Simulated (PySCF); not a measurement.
**ZnNH3O (SMILES [NH2][Zn][OH]) at HF/ANO-RCC-MB (sfX2C)**

What is the vertical ionisation energy of ZnNH3O at HF/ANO-RCC-MB (sfX2C)? Input form: a Python script.

The calculation is run with PySCF 2.14.0.

### 1 The molecule

The species is ZnNH3O (6 atoms), meant as a singlet with charge 0. SMILES: `[NH2][Zn][OH]`. The shape is that of a PBE0-D4/def2-TZVP optimisation.

Bond lengths: N1–Zn2 1.810 Å, Zn2–O3 1.771 Å, N1–H4 1.011 Å, N1–H5 1.011 Å, O3–H6 0.958 Å. Angles: N1–Zn2–O3 172.0°, Zn2–N1–H4 116.1°, Zn2–N1–H5 116.1°, Zn2–O3–H6 115.2°, H4–N1–H5 107.7°.

### 2 The energy at HF/ANO-RCC-MB (sfX2C)

input.py reads:

```python
from pyscf import gto, scf

molecule = gto.M(
    atom='''
N     -1.939426     0.189540    -1.901064
Zn     0.605090    -0.428212     0.298766
O      3.164724    -1.426743     2.210602
H     -1.733068     1.729288    -3.012223
H     -3.698572     0.239050    -1.158213
H      3.601062    -0.302923     3.561945
''',
    unit='bohr',
    max_memory=1860,
    basis='ano-rcc-mb',
    charge=0,
    verbose=3,
    spin=0,
)

mf = scf.RHF(molecule)
mf = mf.x2c()
mf.conv_tol = 1e-10
mf.kernel()
if not mf.converged:
    mf = mf.newton().run(mf.mo_coeff, mf.mo_occ)

e_final = mf.e_tot
print('Final energy', e_final)
```

Started as:

```bash
$ OMP_NUM_THREADS=1 python input.py
```

The program printed:

```text
converged SCF energy = -1925.28758721275
Final energy -1925.2875872127488
```

Run time: 5.4 s. Hardware: 1 thread of Intel Xeon Platinum 8175M at 2.50GHz (Skylake/Cascade Lake), shared host; peak memory 0.14 GiB.

### 3 The doublet cation at the same level

input.py reads:

```python
from pyscf import gto

mol = gto.M(
    atom=[
    ('N', (-1.026300, 0.100300, -1.006000)),
    ('Zn', (0.320200, -0.226600, 0.158100)),
    ('O', (1.674700, -0.755000, 1.169800)),
    ('H', (-0.917100, 0.915100, -1.594000)),
    ('H', (-1.957200, 0.126500, -0.612900)),
    ('H', (1.905600, -0.160300, 1.884900)),
],
    verbose=3,
    spin=1,
    max_memory=1860,
    charge=1,
    basis='ano-rcc-mb',
)

calc0 = mol.UHF()
calc0 = calc0.sfx2c1e()
calc0.conv_tol = 1e-10
calc0.kernel()
if not calc0.converged:
    calc0 = calc0.newton().run(calc0.mo_coeff, calc0.mo_occ)

e_final = calc0.e_tot
print('E(%s) = %.9f' % ('HF', e_final))
```

Started as:

```bash
$ OMP_NUM_THREADS=1 python input.py
```

The program printed:

```text
converged SCF energy = -1924.99543824697  <S^2> = 0.75838228  2S+1 = 2.0083648
E(HF) = -1924.995438247
```

Wall time 5.7 s (1 thread of Intel Xeon Platinum 8175M at 2.50GHz (Skylake/Cascade Lake), shared host); peak memory 0.15 GiB.

### 4 Outcome

Level: HF/ANO-RCC-MB (sfX2C).

| quantity | value |
| --- | --- |
| singlet ZnNH3O: total energy | -1925.28759 Eh |
| singlet ZnNH3O: dipole moment | 2.94 D |
| singlet ZnNH3O: HOMO energy | -10.56 eV |
| singlet ZnNH3O: LUMO energy | 3.45 eV |
| singlet ZnNH3O: HOMO–LUMO gap | 14.02 eV |
| doublet cation: total energy | -1924.99544 Eh |
| doublet cation: HOMO energy (highest over α and β) | -17.36 eV |
| doublet cation: LUMO energy (lowest over α and β) | -6.24 eV |
| doublet cation: ⟨S²⟩ | 0.758 |
| vertical ionisation energy (to the doublet cation) | 7.950 eV |

What this shows: The vertical ionisation energy comes to 7.95 eV (767 kJ/mol). The negative HOMO energy of the first species, 10.56 eV, lies 2.61 eV above that difference. In a minimal basis such a difference can be off by several eV, whatever the method.
